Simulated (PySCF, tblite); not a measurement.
**C₄H₁₀F₂GeSi: geometry, infrared bands and NMR shifts**

Wanted: the infrared bands and NMR shifts of C₄H₁₀F₂GeSi (`F[C@@H]1[CH2][GeH2][CH2]C[Si@@H]1F`), by calculation.

The runs use tblite 0.8.0 and PySCF 2.14.0, with density-fitted response routines of our own; the level of theory stands in each step. All values are computed, except where a source is named. Atoms are numbered from 0 throughout.

## (1) Starting geometry

18 atoms, charge 0, multiplicity 1; geometry from: force field or distance geometry start.

Bonds of the start (Å): F0–C1 1.38, C1–C2 1.52, C2–Ge3 1.95, Ge3–C4 1.94, C4–C5 1.51, C5–Si6 1.87, Si6–F7 1.67, Si6–C1 1.89, C1–H8 1.10, C2–H9 1.10, C2–H10 1.11, Ge3–H11 1.54, Ge3–H12 1.57, C4–H13 1.09, C4–H14 1.13, C5–H15 1.10, C5–H16 1.11, Si6–H17 1.49.

## (2) Geometry optimisation with GFN2-xTB

The job: settings as JSON, then the geometry in Å.

```
{"job": {"kind": "relax", "xc": "GFN2-xTB", "basis": "xTB"}, "charge": 0, "multiplicity": 1}
F     -1.069900    -0.404100    -1.745100
C     -1.092300    -1.135900    -0.575500
C     -1.661100    -0.237800     0.517600
Ge    -0.719200     1.460500     0.347400
C      1.200100     1.212500     0.269400
C      1.622900     0.032500    -0.565200
Si     0.670400    -1.471600     0.006500
F      1.282800    -2.899800    -0.610300
H     -1.655900    -2.065900    -0.705200
H     -1.454800    -0.732500     1.477900
H     -2.761400    -0.116400     0.415200
H     -1.195900     2.192600    -0.921900
H     -1.039400     2.312400     1.627300
H      1.619500     1.185900     1.278200
H      1.595900     2.127100    -0.261100
H      1.339800     0.207100    -1.613600
H      2.710600    -0.172000    -0.443200
H      0.599100    -1.488300     1.490100
```

Started as:

```sh
OMP_NUM_THREADS=1 python probes_run.py task.json out
```

This one command runs all jobs of the session in turn.

Output:

```text
step      E/eV     max force
  0    -729.52880    1.723
  1    -729.69713    0.727
  2    -729.76136    0.536
  3    -729.79494    0.517
  4    -729.84138    0.590
  5    -729.86904    0.481
  6    -729.89641    0.336
  7    -729.91214    0.281
  8    -729.92565    0.282
  9    -729.93430    0.246
 10    -729.94102    0.179
 11    -729.94651    0.192
 12    -729.95295    0.204
 13    -729.96085    0.189
 14    -729.96843    0.177
 15    -729.97362    0.180
 16    -729.97733    0.168
 17    -729.98127    0.151
 18    -729.98543    0.163
 19    -729.98873    0.150
 20    -729.99121    0.125
 21    -729.99367    0.133
 22    -729.99650    0.167
 23    -729.99915    0.139
 24    -730.00100    0.089
 25    -730.00241    0.096
 26    -730.00406    0.103
 27    -730.00594    0.114
 28    -730.00750    0.106
 29    -730.00862    0.096
 30    -730.00972    0.089
 31    -730.01114    0.105
 32    -730.01267    0.100
 33    -730.01387    0.076
 34    -730.01481    0.089
 35    -730.01597    0.094
 36    -730.01779    0.120
 37    -730.02019    0.121
 38    -730.02250    0.117
 39    -730.02418    0.099
 40    -730.02536    0.095
 41    -730.02649    0.097
 42    -730.02766    0.083
 43    -730.02867    0.065
 44    -730.02952    0.068
 45    -730.03024    0.063
 46    -730.03080    0.059
 47    -730.03125    0.052
 48    -730.03173    0.055
 49    -730.03232    0.075
 50    -730.03310    0.077
 51    -730.03383    0.061
 52    -730.03451    0.059
 53    -730.03521    0.071
 54    -730.03593    0.085
 55    -730.03667    0.077
 56    -730.03736    0.067
 57    -730.03790    0.055
 58    -730.03824    0.045
 59    -730.03844    0.035
 60    -730.03855    0.023
 61    -730.03862    0.018
 62    -730.03867    0.019
 63    -730.03871    0.016
 64    -730.03877    0.024
 65    -730.03884    0.028
 66    -730.03890    0.019
 67    -730.03893    0.010
 68    -730.03895    0.009
```

Hardware: 1 thread of Arm Neoverse N1, shared host.

Relaxation path: (not every step is listed)

```csv
step,energy from step 0 (eV),largest force (eV/Å)
0,0.0000,1.7228
1,-0.1683,0.7272
2,-0.2326,0.5360
3,-0.2661,0.5168
4,-0.3126,0.5902
5,-0.3402,0.4810
6,-0.3676,0.3357
7,-0.3833,0.2807
8,-0.3968,0.2823
13,-0.4321,0.1885
18,-0.4566,0.1632
23,-0.4703,0.1387
28,-0.4787,0.1062
33,-0.4851,0.0756
38,-0.4937,0.1166
43,-0.4999,0.0649
48,-0.5029,0.0550
53,-0.5064,0.0715
58,-0.5094,0.0446
63,-0.5099,0.0157
64,-0.5100,0.0238
65,-0.5100,0.0280
66,-0.5101,0.0194
67,-0.5101,0.0102
68,-0.5101,0.0087
```

Distances of close pairs at the start and the end, largest changes first:

```csv
bond,before (Å),after (Å),change (Å)
Ge3–H12,1.570,1.511,-0.059
Si6–F7,1.672,1.615,-0.057
Ge3–C4,1.937,1.986,+0.049
Ge3–H11,1.541,1.500,-0.040
C4–H14,1.129,1.092,-0.037
C2–Ge3,1.949,1.984,+0.035
C1–Si6,1.886,1.916,+0.030
Si6–H17,1.485,1.458,-0.027
```

The final coordinates are the input of the step that follows.

## (3) Vibrational analysis with GFN2-xTB

The job: settings as JSON, then the geometry in Å.

```
{"job": {"kind": "ir", "xc": "GFN2-xTB", "basis": "xTB"}, "charge": 0, "multiplicity": 1}
F     -1.229500    -0.642932    -1.661093
C     -1.120564    -1.196249    -0.375535
C     -1.683921    -0.165154     0.585069
Ge    -0.767735     1.554348     0.208193
C      1.190405     1.250746     0.344694
C      1.667614     0.061136    -0.493458
Si     0.740708    -1.532270    -0.068551
F      1.199007    -2.704399    -1.080510
H     -1.726877    -2.109276    -0.406212
H     -1.511942    -0.487706     1.611463
H     -2.761302    -0.064476     0.446224
H     -1.166888     2.086832    -1.136540
H     -1.192368     2.589761     1.223484
H      1.433288     1.077025     1.395980
H      1.726381     2.154419     0.048211
H      1.501534     0.282253    -1.551668
H      2.745743    -0.070772    -0.369536
H      0.947660    -2.076966     1.268129
```

Output:

```text
mode    cm-1     km/mol
  1      63.6      1.94
  2     108.1      2.57
  3     141.8      5.20
  4     161.7      9.38
  5     171.1      3.49
  6     198.4      8.54
  7     280.8      4.74
  8     338.0      3.09
  9     343.0     32.90
 10     419.4     53.79
 11     480.1     14.47
 12     542.1     16.66
 13     574.4      8.32
 14     589.6      8.39
 15     602.9     39.18
 16     646.8     95.38
 17     666.1    101.78
 18     682.6    146.13
 19     730.2    151.94
 20     781.2     78.86
 21     795.7     87.54
 22     820.1    291.24
 23     835.1     49.40
 24     846.2    135.76
 25     932.3     73.54
 26    1043.0     10.70
 27    1047.4      7.91
 28    1061.5     36.73
 29    1106.8     14.84
 30    1140.1      0.86
 31    1175.8     10.76
 32    1254.7     11.06
 33    1260.4      0.93
 34    1271.3      1.86
 35    1288.5     14.00
 36    1455.9      1.40
 37    1461.6      3.32
 38    1474.7      2.54
 39    1930.6    375.92
 40    2024.0    406.21
 41    2301.0    270.63
 42    2902.3     61.47
 43    2938.6     30.75
 44    2946.5     51.21
 45    2957.5     32.66
 46    2964.7     14.98
 47    2965.5     60.58
 48    2985.7     34.17
```

Which atoms move in the most intense modes:

```csv
cm⁻¹,km/mol,atoms
666,101.8,"H17 43 %, C5 12 %"
683,146.1,"H12 36 %, C2 19 %, C1 16 %"
730,151.9,"Si6 15 %, C1 15 %, C4 10 %, H11 10 %"
820,291.2,"F7 45 %, Si6 43 %"
846,135.8,"H11 48 %, H12 44 %"
1931,375.9,"H12 86 %, H11 13 %"
2024,406.2,"H11 86 %, H12 13 %"
2301,270.6,H17 97 %
```

## (4) Shielding tensors: PBE0/pcSseg-1

The job, as its differences from that of step 3:

```diff
@@ -1,2 +1,2 @@
-{"job": {"kind": "ir", "xc": "GFN2-xTB", "basis": "xTB"}, "charge": 0, "multiplicity": 1}
+{"job": {"kind": "nmr", "xc": "PBE0", "basis": "pcSseg-1"}, "charge": 0, "multiplicity": 1}
 F     -1.229500    -0.642932    -1.661093
```

Method: GIAO PBE0/pcSseg-1 NMR shielding, non-relativistic, gas phase.

Output:

```text
coarse grid: 69872 points
cycle   1  E = -2723.5224719307  dE =  5.845e-02  |g| = 1.106e+00  |ddm| = 3.892e+00
cycle   2  E = -2723.4104134842  dE =  1.121e-01  |g| = 1.368e+00  |ddm| = 1.554e+00
cycle   3  E = -2723.6528693599  dE = -2.425e-01  |g| = 1.699e-01  |ddm| = 1.033e+00
cycle   4  E = -2723.6565188527  dE = -3.649e-03  |g| = 6.678e-02  |ddm| = 1.386e-01
cycle   5  E = -2723.6571243190  dE = -6.055e-04  |g| = 8.130e-03  |ddm| = 4.913e-02
cycle   6  E = -2723.6571387611  dE = -1.444e-05  |g| = 2.973e-03  |ddm| = 9.285e-03
cycle   7  E = -2723.6571404215  dE = -1.660e-06  |g| = 6.114e-04  |ddm| = 2.637e-03
final grid: 146728 points
cycle   8  E = -2723.6571483161  dE = -6.202e-08  |g| = 7.566e-04  |ddm| = 2.233e-03
cycle   9  E = -2723.6571482420  dE =  7.416e-08  |g| = 1.050e-03  |ddm| = 1.320e-03
cycle  10  E = -2723.6571484092  dE = -1.672e-07  |g| = 5.544e-05  |ddm| = 7.166e-04
cycle  11  E = -2723.6571484098  dE = -5.848e-10  |g| = 1.827e-05  |ddm| = 6.567e-05
converged SCF energy = -2723.6571484098

GIAO shielding tensors (ppm)
atom      isotropic    diamagn.    paramagn.     s11        s22        s33       span
  0 F      404.039     477.773     -73.734    360.801    374.687    476.630    115.829
  1 C       95.930     249.412    -153.482     57.384     75.968    154.438     97.054
  2 C      166.969     252.371     -85.402    150.977    170.507    179.424     28.446
  3 Ge    1495.349    2754.560   -1259.211   1424.546   1467.498   1594.002    169.457
  4 C      179.894     249.764     -69.870    173.284    181.786    184.611     11.327
  5 C      175.503     252.918     -77.414    160.908    170.676    194.927     34.019
  6 Si     340.495     876.674    -536.178    297.764    333.846    389.876     92.112
  7 F      377.618     465.567     -87.949    359.163    375.849    397.841     38.678
  8 H       26.292      28.994      -2.702     23.095     25.567     30.212      7.117
  9 H       30.579      31.264      -0.686     26.957     27.668     37.111     10.154
 10 H       29.631      30.003      -0.371     24.252     27.067     37.575     13.323
 11 H       27.539      29.608      -2.069     21.197     22.895     38.525     17.328
 12 H       27.949      29.145      -1.196     21.398     22.171     40.277     18.879
 13 H       30.747      30.916      -0.170     25.845     29.038     37.357     11.513
 14 H       30.296      29.677       0.619     24.131     28.101     38.656     14.526
 15 H       29.870      31.164      -1.295     26.790     27.925     34.894      8.104
 16 H       30.130      28.899       1.231     24.170     27.826     38.394     14.224
 17 H       26.704      29.099      -2.395     22.931     25.797     31.384      8.453
```

Run time: 82 s. Hardware: 1 thread of Arm Neoverse N1, shared host; peak memory 1.1 GiB.

The references, computed at this level on geometries of the same kind, shield at (ppm): ¹H TMS 31.72, ¹³C TMS 186.9, ²⁹Si TMS 349.2, ¹⁹F CFCl3 170.9, ⁷³Ge GeMe4 1331. Their shielding less the atom's gives the shift. The references are single molecules in the gas phase, so shifts against H2O, NH3, PH3, H3PO4 or CFCl3 are not on the usual liquid scales and can be off by tens of ppm.

```csv
atoms,environment,σ (ppm),δ (ppm)
C1,sp3 CH bonded to F and Si,95.9,91.0
C2,sp3 CH2 bonded to Ge,167.0,20.0
C5,sp3 CH2 bonded to Si,175.5,11.4
C4,sp3 CH2 bonded to Ge,179.9,7.0
H8,hydrogen on an sp3 CH bonded to F and Si,26.29,5.43
H17,"hydrogen on a silicon bonded to 2 C, F, in a 6-membered ring",26.70,5.01
H11,"hydrogen on a germanium bonded to 2 C, in a 6-membered ring",27.54,4.18
H12,"hydrogen on a germanium bonded to 2 C, in a 6-membered ring",27.95,3.77
H10,hydrogen on an sp3 CH2 bonded to Ge,29.63,2.09
H15,hydrogen on an sp3 CH2 bonded to Si,29.87,1.85
H16,hydrogen on an sp3 CH2 bonded to Si,30.13,1.59
H14,hydrogen on an sp3 CH2 bonded to Ge,30.30,1.42
H9,hydrogen on an sp3 CH2 bonded to Ge,30.58,1.14
H13,hydrogen on an sp3 CH2 bonded to Ge,30.75,0.97
F7,fluorine bonded to Si,377.6,-206.7
F0,fluorine on an sp3 carbon,404.0,-233.1
Ge3,"germanium bonded to 2 C, 2 H, in a 6-membered ring",1495,-164
Si6,"silicon bonded to 2 C, F, H, in a 6-membered ring",340.5,8.7
```

The run also stored atomic charges by several schemes (e):

```csv
atoms,Mulliken,IAO,Hirshfeld,ESP fit
F0,-0.34,-0.34,-0.11,-0.24
C1,-0.10,-0.11,-0.03,0.09
C2,-0.48,-0.51,-0.16,-0.34
Ge3,0.39,0.62,0.33,0.37
C4,-0.49,-0.49,-0.15,-0.25
C5,-0.54,-0.56,-0.16,-0.17
Si6,1.06,1.20,0.43,0.58
F7,-0.42,-0.53,-0.21,-0.33
```

Mayer bond orders: F0–C1 0.80, C1–C2 1.01, C2–Ge3 0.91, Ge3–C4 0.94, C4–C5 1.00, C5–Si6 0.91, Si6–F7 0.94, Si6–C1 0.83.

Ring of atoms C1, C2, Ge3, C4, C5, Si6: NICS(0) -1.6, NICS(1) -1.6, NICS(1)zz 5.0 ppm (means of both faces).

## (5) Results

```
                                 quantity                                                           value
strongest single infrared mode (GFN2-xTB)                                           2024 cm⁻¹, 406 km/mol
             zero-point energy (GFN2-xTB)                                                   79.6 kcal/mol
   ¹³C shifts against TMS (PBE0/pcSseg-1)                                       91.0, 20.0, 11.4, 7.0 ppm
    ¹H shifts against TMS (PBE0/pcSseg-1)  5.43, 5.01, 4.18, 3.77, 2.09, 1.85, 1.59, 1.42, 1.14, 0.97 ppm
 ¹⁹F shifts against CFCl3 (PBE0/pcSseg-1)                                              -206.7, -233.1 ppm
⁷³Ge shifts against GeMe4 (PBE0/pcSseg-1)                                                        -164 ppm
  ²⁹Si shifts against TMS (PBE0/pcSseg-1)                                                         8.7 ppm
```

In words: The optimisation took 68 steps and gained 0.510 eV; among the close pairs (by a distance rule), Ge3–H12 changed most, from 1.570 to 1.511 Å. All 48 modes are real, so the xTB geometry is a minimum. The strongest single mode, at 2024 cm⁻¹, moves mainly H11. Unscaled tight-binding wavenumbers are off by several per cent, some by more. Its intensities can rank the bands wrongly. The most deshielded carbon is C1 (sp3 CH bonded to F and Si), at 91.0 ppm: deshielded by the electronegative neighbour. H8 (hydrogen on an sp3 CH bonded to F and Si) lies farthest downfield among hydrogen, at 5.43 ppm; its carbon carries F, which withdraws density. At PBE0/pcSseg-1: The largest span, 169 ppm, is at Ge3, where the paramagnetic term is -1259 ppm. Spin-orbit coupling is left out, which matters for shieldings and couplings at and beside the heavy atoms.
